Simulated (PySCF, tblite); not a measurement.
**C₆H₁₄BBrO: geometry, infrared bands and NMR shifts**

Wanted: the infrared bands and NMR shifts of C₆H₁₄BBrO (`CCO[C@H](CBr)B(C)C`), by calculation.

Computed with tblite 0.8.0 and PySCF 2.14.0, with density-fitted response routines of our own, on a single molecule in the gas phase. Atoms are numbered from 0 throughout.

## 1. The starting structure

23 atoms, charge 0, multiplicity 1; geometry from: force field or distance geometry start.

Bonds of the start (Å): C0–C1 1.49, C1–O2 1.35, O2–C3 1.39, C3–C4 1.50, C4–Br5 1.90, C3–B6 1.57, B6–C7 1.57, B6–C8 1.61, C0–H9 1.12, C0–H10 1.10, C0–H11 1.12, C1–H12 1.11, C1–H13 1.14, C3–H14 1.10, C4–H15 1.11, C4–H16 1.12, C7–H17 1.11, C7–H18 1.12, C7–H19 1.09, C8–H20 1.11, C8–H21 1.10, C8–H22 1.09.

## 2. Geometry optimisation with GFN2-xTB

What the job is given:

```
{"job": {"kind": "relax", "xc": "GFN2-xTB", "basis": "xTB"}, "charge": 0, "multiplicity": 1}
C      2.327200    -1.127100    -0.216400
C      2.032100    -0.124600     0.849900
O      0.737100     0.215800     1.050800
C      0.074800     0.794200    -0.025600
C     -0.375900     2.201000     0.236300
Br    -1.592000     2.411300     1.687400
B     -1.088500    -0.169100    -0.464400
C     -2.552800     0.303200    -0.787600
C     -0.965000    -1.703900     0.019700
H      3.433800    -1.274000    -0.240100
H      1.899800    -2.125000    -0.034700
H      2.069300    -0.739600    -1.230900
H      2.713100     0.740800     0.731500
H      2.379600    -0.617300     1.818300
H      0.792100     0.856500    -0.862200
H     -0.809600     2.565600    -0.716200
H      0.509000     2.858000     0.413800
H     -3.120300     0.453200     0.160100
H     -3.080200    -0.560800    -1.266700
H     -2.603200     1.132600    -1.486800
H     -1.966500    -2.171800     0.129800
H     -0.441400    -1.680400     0.988200
H     -0.377100    -2.211500    -0.744100
```

Started as:

```
$ OMP_NUM_THREADS=1 python probes_run.py task.json out
```

The driver reads the jobs from task.json and runs them one after another.

The log of the run:

```text
step      E/eV     max force
  0    -797.80091    2.871
  1    -798.14344    1.283
  2    -798.24603    0.646
  3    -798.30400    0.508
  4    -798.34089    0.393
  5    -798.36251    0.315
  6    -798.37902    0.275
  7    -798.39338    0.344
  8    -798.40792    0.341
  9    -798.42121    0.271
 10    -798.43215    0.233
 11    -798.43983    0.249
 12    -798.44581    0.231
 13    -798.45210    0.199
 14    -798.45946    0.183
 15    -798.46717    0.182
 16    -798.47417    0.245
 17    -798.48038    0.206
 18    -798.48628    0.178
 19    -798.49164    0.172
 20    -798.49606    0.161
 21    -798.50018    0.181
 22    -798.50543    0.193
 23    -798.51311    0.270
 24    -798.52280    0.302
 25    -798.53115    0.220
 26    -798.53630    0.158
 27    -798.53977    0.133
 28    -798.54335    0.161
 29    -798.54692    0.160
 30    -798.54962    0.099
 31    -798.55152    0.092
 32    -798.55325    0.118
 33    -798.55505    0.136
 34    -798.55666    0.088
 35    -798.55794    0.069
 36    -798.55911    0.073
 37    -798.56050    0.120
 38    -798.56213    0.117
 39    -798.56367    0.086
 40    -798.56498    0.077
 41    -798.56619    0.094
 42    -798.56746    0.113
 43    -798.56885    0.075
 44    -798.57006    0.091
 45    -798.57132    0.086
 46    -798.57294    0.138
 47    -798.57474    0.136
 48    -798.57627    0.082
 49    -798.57751    0.085
 50    -798.57877    0.097
 51    -798.58020    0.098
 52    -798.58162    0.084
 53    -798.58280    0.086
 54    -798.58372    0.062
 55    -798.58458    0.079
 56    -798.58546    0.069
 57    -798.58631    0.078
 58    -798.58708    0.103
 59    -798.58786    0.067
 60    -798.58871    0.067
 61    -798.58947    0.058
 62    -798.58991    0.061
 63    -798.59032    0.040
 64    -798.59069    0.042
 65    -798.59106    0.042
 66    -798.59142    0.051
 67    -798.59178    0.038
 68    -798.59212    0.043
 69    -798.59239    0.035
 70    -798.59265    0.045
 71    -798.59290    0.035
 72    -798.59317    0.033
 73    -798.59340    0.031
 74    -798.59361    0.038
 75    -798.59384    0.039
 76    -798.59414    0.034
 77    -798.59448    0.036
 78    -798.59480    0.035
 79    -798.59505    0.032
 80    -798.59525    0.036
 81    -798.59542    0.028
 82    -798.59558    0.026
 83    -798.59573    0.028
 84    -798.59591    0.034
 85    -798.59614    0.040
 86    -798.59642    0.035
 87    -798.59672    0.040
 88    -798.59700    0.045
 89    -798.59728    0.046
 90    -798.59761    0.040
 91    -798.59798    0.045
 92    -798.59834    0.048
 93    -798.59871    0.046
 94    -798.59914    0.047
 95    -798.59983    0.050
 96    -798.60038    0.055
 97    -798.60098    0.060
 98    -798.60137    0.055
 99    -798.60173    0.044
100    -798.60214    0.047
101    -798.60257    0.048
102    -798.60290    0.030
103    -798.60312    0.028
104    -798.60330    0.031
105    -798.60351    0.038
106    -798.60380    0.040
107    -798.60422    0.037
108    -798.60463    0.039
109    -798.60502    0.045
110    -798.60539    0.044
111    -798.60578    0.036
112    -798.60622    0.048
113    -798.60676    0.052
114    -798.60740    0.052
115    -798.60811    0.058
116    -798.60885    0.064
117    -798.60935    0.054
118    -798.60987    0.070
119    -798.61030    0.050
120    -798.61088    0.044
121    -798.61117    0.060
122    -798.61151    0.043
123    -798.61184    0.032
124    -798.61209    0.035
125    -798.61244    0.058
126    -798.61287    0.067
127    -798.61334    0.047
128    -798.61384    0.047
129    -798.61433    0.057
130    -798.61490    0.056
131    -798.61549    0.045
132    -798.61589    0.051
133    -798.61626    0.049
134    -798.61663    0.036
135    -798.61704    0.032
136    -798.61732    0.030
137    -798.61751    0.027
138    -798.61763    0.023
139    -798.61773    0.020
140    -798.61785    0.023
141    -798.61797    0.022
142    -798.61810    0.024
143    -798.61822    0.023
144    -798.61835    0.020
145    -798.61848    0.021
146    -798.61863    0.020
147    -798.61878    0.021
148    -798.61894    0.025
149    -798.61911    0.026
150    -798.61929    0.026
151    -798.61945    0.026
152    -798.61957    0.026
153    -798.61970    0.026
154    -798.61978    0.019
155    -798.61986    0.011
156    -798.61988    0.010
```

Step by step: (not every step is listed)

| step | energy from step 0 (eV) | largest force (eV/Å) |
| --- | --- | --- |
| 0 | 0.0000 | 2.8708 |
| 1 | -0.3425 | 1.2827 |
| 2 | -0.4451 | 0.6459 |
| 3 | -0.5031 | 0.5077 |
| 4 | -0.5400 | 0.3928 |
| 5 | -0.5616 | 0.3155 |
| 6 | -0.5781 | 0.2755 |
| 7 | -0.5925 | 0.3443 |
| 8 | -0.6070 | 0.3407 |
| 22 | -0.7045 | 0.1930 |
| 36 | -0.7582 | 0.0728 |
| 50 | -0.7779 | 0.0966 |
| 64 | -0.7898 | 0.0425 |
| 78 | -0.7939 | 0.0349 |
| 92 | -0.7974 | 0.0481 |
| 106 | -0.8029 | 0.0398 |
| 120 | -0.8100 | 0.0439 |
| 134 | -0.8157 | 0.0364 |
| 148 | -0.8180 | 0.0246 |
| 151 | -0.8185 | 0.0257 |
| 152 | -0.8187 | 0.0263 |
| 153 | -0.8188 | 0.0261 |
| 154 | -0.8189 | 0.0186 |
| 155 | -0.8189 | 0.0112 |
| 156 | -0.8190 | 0.0098 |

Close pairs (by a distance rule), those that changed most:

```csv
bond,before (Å),after (Å),change (Å)
C1–O2,1.354,1.409,+0.055
B6–C8,1.614,1.563,-0.051
C1–H13,1.141,1.094,-0.047
C4–Br5,1.905,1.949,+0.044
C3–B6,1.573,1.610,+0.037
C0–C1,1.493,1.528,+0.035
C3–C4,1.500,1.535,+0.035
O2–C3,1.390,1.422,+0.033
```

The final coordinates are the input of the step that follows.

## 3. Harmonic vibrations with GFN2-xTB

What the job is given:

```
{"job": {"kind": "ir", "xc": "GFN2-xTB", "basis": "xTB"}, "charge": 0, "multiplicity": 1}
C      2.877556    -0.810707    -0.404239
C      2.220359    -0.025283     0.730027
O      0.835564    -0.262595     0.837192
C     -0.005919     0.454256    -0.058061
C     -0.256749     1.875163     0.465501
Br    -1.401393     1.845336     2.043046
B     -1.401035    -0.315986    -0.285872
C     -2.493526     0.346127    -1.202635
C     -1.630734    -1.676718     0.448049
H      3.952151    -0.650926    -0.383073
H      2.673218    -1.871396    -0.284459
H      2.499549    -0.493452    -1.374204
H      2.435610     1.046673     0.609542
H      2.636228    -0.351796     1.687784
H      0.507210     0.577854    -1.027970
H     -0.770696     2.484747    -0.274746
H      0.664341     2.367021     0.778409
H     -3.153790     0.947454    -0.575212
H     -3.133047    -0.388562    -1.686176
H     -2.100143     1.010038    -1.970269
H     -2.624331    -2.098325     0.322549
H     -1.430458    -1.570033     1.513156
H     -0.904720    -2.411904     0.101739
```

The log of the run:

```text
mode    cm-1     km/mol
  1      34.1      0.93
  2      37.4      1.31
  3      45.1      1.24
  4      54.2      2.90
  5      76.5      2.12
  6     116.1      1.72
  7     116.6      0.87
  8     149.2      2.46
  9     190.1      1.10
 10     245.2      1.85
 11     270.3      0.26
 12     312.6      0.85
 13     361.0      2.86
 14     411.9     12.03
 15     440.1      6.59
 16     513.0     11.03
 17     593.7     12.29
 18     687.9      0.19
 19     713.5      3.31
 20     808.7      8.25
 21     844.1     24.42
 22     846.3      6.39
 23     872.9     18.68
 24     882.0    148.60
 25     931.9      2.63
 26     988.7      5.95
 27    1019.2     27.67
 28    1075.1     21.40
 29    1102.8     70.34
 30    1112.7     44.87
 31    1122.0    118.47
 32    1160.3     71.74
 33    1179.1     73.52
 34    1191.6     27.28
 35    1260.3     44.95
 36    1267.2      2.04
 37    1306.8      8.37
 38    1341.0     16.11
 39    1378.6     76.64
 40    1386.6     23.11
 41    1400.5     10.43
 42    1423.7      8.68
 43    1460.2      0.64
 44    1467.3      1.36
 45    1473.4      5.89
 46    1480.2      3.44
 47    1488.8      3.05
 48    1496.5      2.01
 49    1498.0      1.55
 50    2817.9     45.54
 51    2869.1     62.98
 52    2958.4     22.91
 53    2984.1     13.40
 54    2990.8     23.37
 55    3003.4     19.11
 56    3009.3      6.47
 57    3021.2     33.44
 58    3027.1     41.99
 59    3028.6      6.37
 60    3037.7      8.51
 61    3044.3     52.18
 62    3045.3     25.43
 63    3049.6     19.55
```

The strongest bands and the atoms that carry them (share of the mass-weighted mode):

| cm⁻¹ | km/mol | atoms |
| --- | --- | --- |
| 882 | 148.6 | B6 21 %, H21 11 %, H17 11 % |
| 1103 | 70.3 | C1 33 %, O2 29 %, H9 11 % |
| 1122 | 118.5 | H16 31 %, B6 24 %, H15 17 % |
| 1160 | 71.7 | C1 16 %, B6 12 % |
| 1179 | 73.5 | B6 51 % |
| 1379 | 76.6 | H21 27 %, H22 26 %, H20 14 %, C8 14 % |
| 2869 | 63.0 | H12 93 % |
| 3044 | 52.2 | H20 85 % |

## 4. NMR shieldings: PBE0/pcSseg-1

Settings changed since step 3:

```diff
@@ -1,2 +1,2 @@
-{"job": {"kind": "ir", "xc": "GFN2-xTB", "basis": "xTB"}, "charge": 0, "multiplicity": 1}
+{"job": {"kind": "nmr", "xc": "PBE0", "basis": "pcSseg-1"}, "charge": 0, "multiplicity": 1}
 C      2.877556    -0.810707    -0.404239
```

Level: GIAO PBE0/pcSseg-1 NMR shielding, non-relativistic, gas phase.

The log of the run:

```text
coarse grid: 83384 points
cycle   1  E = -2910.1599558744  dE = -4.384e-01  |g| = 9.629e-01  |ddm| = 4.158e+00
cycle   2  E = -2910.0910955181  dE =  6.886e-02  |g| = 9.856e-01  |ddm| = 1.587e+00
cycle   3  E = -2910.2629971005  dE = -1.719e-01  |g| = 2.674e-01  |ddm| = 1.188e+00
cycle   4  E = -2910.2742283256  dE = -1.123e-02  |g| = 6.607e-02  |ddm| = 2.224e-01
cycle   5  E = -2910.2750745837  dE = -8.463e-04  |g| = 1.218e-02  |ddm| = 6.146e-02
cycle   6  E = -2910.2751092510  dE = -3.467e-05  |g| = 2.362e-03  |ddm| = 1.375e-02
cycle   7  E = -2910.2751102625  dE = -1.012e-06  |g| = 1.335e-03  |ddm| = 3.624e-03
final grid: 177952 points
cycle   8  E = -2910.2752173609  dE =  4.345e-07  |g| = 1.962e-03  |ddm| = 3.906e-03
cycle   9  E = -2910.2752160694  dE =  1.291e-06  |g| = 2.985e-03  |ddm| = 4.507e-03
cycle  10  E = -2910.2752183449  dE = -2.276e-06  |g| = 9.597e-05  |ddm| = 2.745e-03
cycle  11  E = -2910.2752183467  dE = -1.801e-09  |g| = 1.428e-05  |ddm| = 8.095e-05
cycle  12  E = -2910.2752183467  dE = -2.365e-11  |g| = 7.931e-06  |ddm| = 1.892e-05
converged SCF energy = -2910.2752183467

GIAO shielding tensors (ppm)
atom      isotropic    diamagn.    paramagn.     s11        s22        s33       span
  0 C      171.519     249.105     -77.586    150.294    177.209    187.053     36.760
  1 C      121.439     243.221    -121.782     90.444    104.949    168.924     78.480
  2 O      285.426     401.252    -115.826    256.268    291.195    308.816     52.549
  3 C      105.616     249.639    -144.023     88.017     96.136    132.695     44.678
  4 C      142.690     248.219    -105.529    113.944    145.699    168.426     54.482
  5 Br    2370.853    3124.449    -753.596   1912.045   2221.514   2978.999   1066.955
  6 B       11.698     188.004    -176.306    -56.300    -25.162    116.556    172.857
  7 C      174.338     253.390     -79.053    154.440    177.293    191.281     36.841
  8 C      170.431     252.766     -82.335    145.728    181.462    184.104     38.376
  9 H       31.018      27.669       3.349     26.775     27.726     38.554     11.779
 10 H       30.574      30.483       0.091     26.449     28.950     36.324      9.876
 11 H       30.358      31.833      -1.475     25.599     30.782     34.693      9.094
 12 H       28.184      31.485      -3.301     22.235     29.751     32.565     10.330
 13 H       27.678      29.856      -2.178     22.021     27.534     33.478     11.457
 14 H       27.942      34.903      -6.961     21.843     30.400     31.584      9.742
 15 H       28.039      31.396      -3.357     22.986     26.457     34.675     11.689
 16 H       27.641      30.971      -3.330     21.230     26.953     34.741     13.511
 17 H       30.508      29.611       0.897     26.125     30.426     34.974      8.849
 18 H       30.523      29.753       0.771     26.220     28.879     36.471     10.250
 19 H       30.860      32.124      -1.264     26.467     30.559     35.553      9.086
 20 H       30.738      30.032       0.706     26.964     29.243     36.006      9.041
 21 H       30.148      31.727      -1.578     26.408     30.459     33.578      7.170
 22 H       30.752      32.090      -1.339     25.343     30.699     36.212     10.869
```

Wall time 2.4 min (1 thread of Arm Neoverse N1, shared host); peak memory 1.2 GiB.

Shifts follow as δ = σ(reference) − σ, with reference shieldings (ppm) from runs at the same level and on the same kind of geometry: 1H TMS 31.72, 13C TMS 186.9, 17O H2O 336.1, 11B BF3·OEt2 100.1, 79Br HBr 2622. The references are single molecules in the gas phase, so shifts against H2O, NH3, PH3, H3PO4 or CFCl3 are not on the usual liquid scales and can be off by tens of ppm. Atoms listed in one row are averaged.

```
                       atoms                              environment  σ (ppm)  δ (ppm)  δ scaled to CDCl3
                          C3                 sp3 CH bonded to B and O    105.6     81.3               77.4
                          C1                      sp3 CH2 bonded to O    121.4     65.5               62.0
                          C4                     sp3 CH2 bonded to Br    142.7     44.2               26.4
                          C0                            methyl carbon    171.5     15.4               13.1
                      C7, C8                methyl carbon bonded to B    172.4     14.5               12.3
                         H16      hydrogen on an sp3 CH2 bonded to Br    27.64     4.08               3.95
                         H13       hydrogen on an sp3 CH2 bonded to O    27.68     4.04               3.91
                         H14  hydrogen on an sp3 CH bonded to B and O    27.94     3.77               3.66
                         H15      hydrogen on an sp3 CH2 bonded to Br    28.04     3.68               3.57
                         H12       hydrogen on an sp3 CH2 bonded to O    28.18     3.53               3.44
H17, H18, H19, H20, H21, H22  hydrogen on a methyl carbon bonded to B    30.59     1.13               1.17
                H9, H10, H11              hydrogen on a methyl carbon    30.65     1.07               1.11
                          O2                             ether oxygen    285.4     50.7                  –
                         Br5                      bromine bonded to C     2371      251                  –
                          B6                      boron bonded to 3 C     11.7     88.4                  –
```

The scaled column applies a straight-line fit of computed shieldings to shifts measured in CDCl3, with any fitted terms for Cl, Br or S neighbours (root-mean-square error 0.16 ppm for H, 1.9 ppm for C).

The run also stored atomic charges by several schemes (e):

```
 atoms  Mulliken    IAO  Hirshfeld  ESP fit
    C0     -0.30  -0.44      -0.13    -0.36
    C1      0.01  -0.04       0.01     0.38
    O2     -0.51  -0.40      -0.13    -0.48
    C3     -0.12  -0.05      -0.03     0.35
    C4     -0.17  -0.29      -0.05    -0.80
   Br5     -0.19  -0.07      -0.04    -0.05
    B6      0.47   0.35       0.20     0.47
C7, C8     -0.49  -0.58      -0.20    -0.60
```

Mayer bond orders: C0–C1 1.06, C1–O2 0.93, O2–C3 0.88, C3–C4 1.02, C4–Br5 1.00, C3–B6 0.91, B6–C7 1.06, B6–C8 1.09.

Orbitals, density, ELF and potential are computed afterwards from the orbital file.

Frontier orbitals at PBE0/pcSseg-1, with the share of their density that lies nearest to each atom:

```
orbital  energy (eV)                                         lies on
   HOMO        -7.29        O2 49 %; Br5 12 %; C3, C4 about 7 % each
   LUMO        -0.61  B6 51 %; Br5 7 %; H14, H17, H22 about 6 % each
```

ELF in a plane through or near 8 of the atoms.

Ten even steps from ' ' (0.00) to '@' (1.00):
```
                                                        
                                                        
                                                        
                      **%%++                            
                      @@@@@@====--                      
              ..==    @@@@@@++****                      
            ..@@@@@@::--%%####::++..                    
            ..%%@@@@**  ..**##++--      --++--          
              ==@@@@++::--==##++..    ::@@@@%%          
              --..++****####**%%++..::::##%%++          
              --++::##++++**++##::..::......            
              ..--::::%%%%==  ==%%%%++..                
              ::..    ====  ..++******==                
            ..==++..        **%%::--%%@@%%..            
              ==++::      ##@@@@@@##@@@@@@++            
                          %%@@@@@@==%%@@@@--            
                          ::%%%%==  ::==..              
                                                        
                                                        
                                                        
```
The map spans 13.0 Å across and 10.1 Å up, centred on the molecule. Atoms in the plane (x, y in Å): C1 (-2.3, 0.2), O2 (-0.9, -0.2), C4 (0.3, 1.9), C8 (1.4, -1.8), H12 (-2.4, 1.2), H16 (-0.6, 2.4), H20 (2.4, -2.2), H22 (0.7, -2.5).

log10 of the density (e/Å³) in the same plane.

Values, 10 rows by 14 columns:
```
-4.0 -4.0 -4.0 -4.0 -4.0 -4.0 -4.0 -4.0 -4.0 -4.0 -4.0 -4.0 -4.0 -4.0
-4.0 -4.0 -4.0 -4.0 -4.0 -3.4 -2.5 -2.4 -2.6 -3.2 -4.0 -4.0 -4.0 -4.0
-4.0 -4.0 -4.0 -3.3 -2.6 -1.9 -0.4 -0.5 -0.8 -1.8 -2.9 -4.0 -4.0 -4.0
-4.0 -4.0 -3.6 -2.0 -0.8 -1.1 -0.3  1.4 -0.3 -1.4 -2.0 -2.6 -4.0 -4.0
-4.0 -3.9 -2.8 -1.4  0.1 -0.2 -0.4  0.0 -0.8 -1.2 -0.9 -1.6 -3.3 -4.0
-4.0 -3.4 -2.2 -1.1  0.2  0.1  0.7 -0.3 -0.3 -0.7 -1.3 -2.0 -3.4 -4.0
-4.0 -3.7 -2.5 -1.5 -1.0 -1.3 -1.0 -0.9  0.2 -0.2 -1.5 -2.7 -4.0 -4.0
-4.0 -4.0 -3.4 -2.2 -1.8 -2.4 -2.2 -0.3  0.1  0.0 -1.1 -2.7 -4.0 -4.0
-4.0 -4.0 -4.0 -3.6 -3.4 -3.7 -2.9 -1.6 -1.4 -1.7 -2.3 -3.5 -4.0 -4.0
-4.0 -4.0 -4.0 -4.0 -4.0 -4.0 -4.0 -3.4 -3.2 -3.4 -4.0 -4.0 -4.0 -4.0
```
The map spans 13.0 Å across and 10.1 Å up, centred on the molecule. Atoms in the plane (x, y in Å): C1 (-2.3, 0.2), O2 (-0.9, -0.2), C4 (0.3, 1.9), C8 (1.4, -1.8), H12 (-2.4, 1.2), H16 (-0.6, 2.4), H20 (2.4, -2.2), H22 (0.7, -2.5).

On the surface of density 0.002 e/bohr³ the electrostatic potential runs from -1.40 V near O2 to 1.05 V near B6.

## 5. What came out

```
                                                               quantity                                         value
                              strongest single infrared mode (GFN2-xTB)                          882 cm⁻¹, 149 km/mol
                                           zero-point energy (GFN2-xTB)                                119.4 kcal/mol
13C shifts against TMS (PBE0/pcSseg-1, means over atoms taken as alike)              81.3, 65.5, 44.2, 15.4, 14.5 ppm
 1H shifts against TMS (PBE0/pcSseg-1, means over atoms taken as alike)  4.08, 4.04, 3.77, 3.68, 3.53, 1.13, 1.07 ppm
                                 17O shifts against H2O (PBE0/pcSseg-1)                                      50.7 ppm
                                79Br shifts against HBr (PBE0/pcSseg-1)                                       251 ppm
                            11B shifts against BF3·OEt2 (PBE0/pcSseg-1)                                      88.4 ppm
                                  surface potential, least and greatest                            -1.40 V and 1.05 V
```

In words: Over 156 steps the energy fell by 0.819 eV; of the close pairs, C1–O2 changed most, 1.354 to 1.409 Å. No mode is imaginary among the 63: a minimum at this level. The strongest single mode, at 882 cm⁻¹, has its largest shares on B6, H21 and H17 (the list is cut at 3 atoms). GFN2-xTB is a fitted tight-binding method: band positions and strengths are rough. Its intensities can rank the bands wrongly. C4 stands next to heavy halogen, whose spin-orbit shielding this run leaves out, so the computed shift lies too far downfield, most of all for carbon beside Br or I. At PBE0/pcSseg-1: The widest tensor belongs to Br5: span 1067 ppm, with a paramagnetic part of -754 ppm. By nearest atom (PBE0/pcSseg-1), the HOMO sits on O2 49 %; Br5 12 % and the LUMO on B6 51 %; Br5 7 %. Spin-orbit coupling is left out, which matters for shieldings and couplings at and beside the heavy atoms.
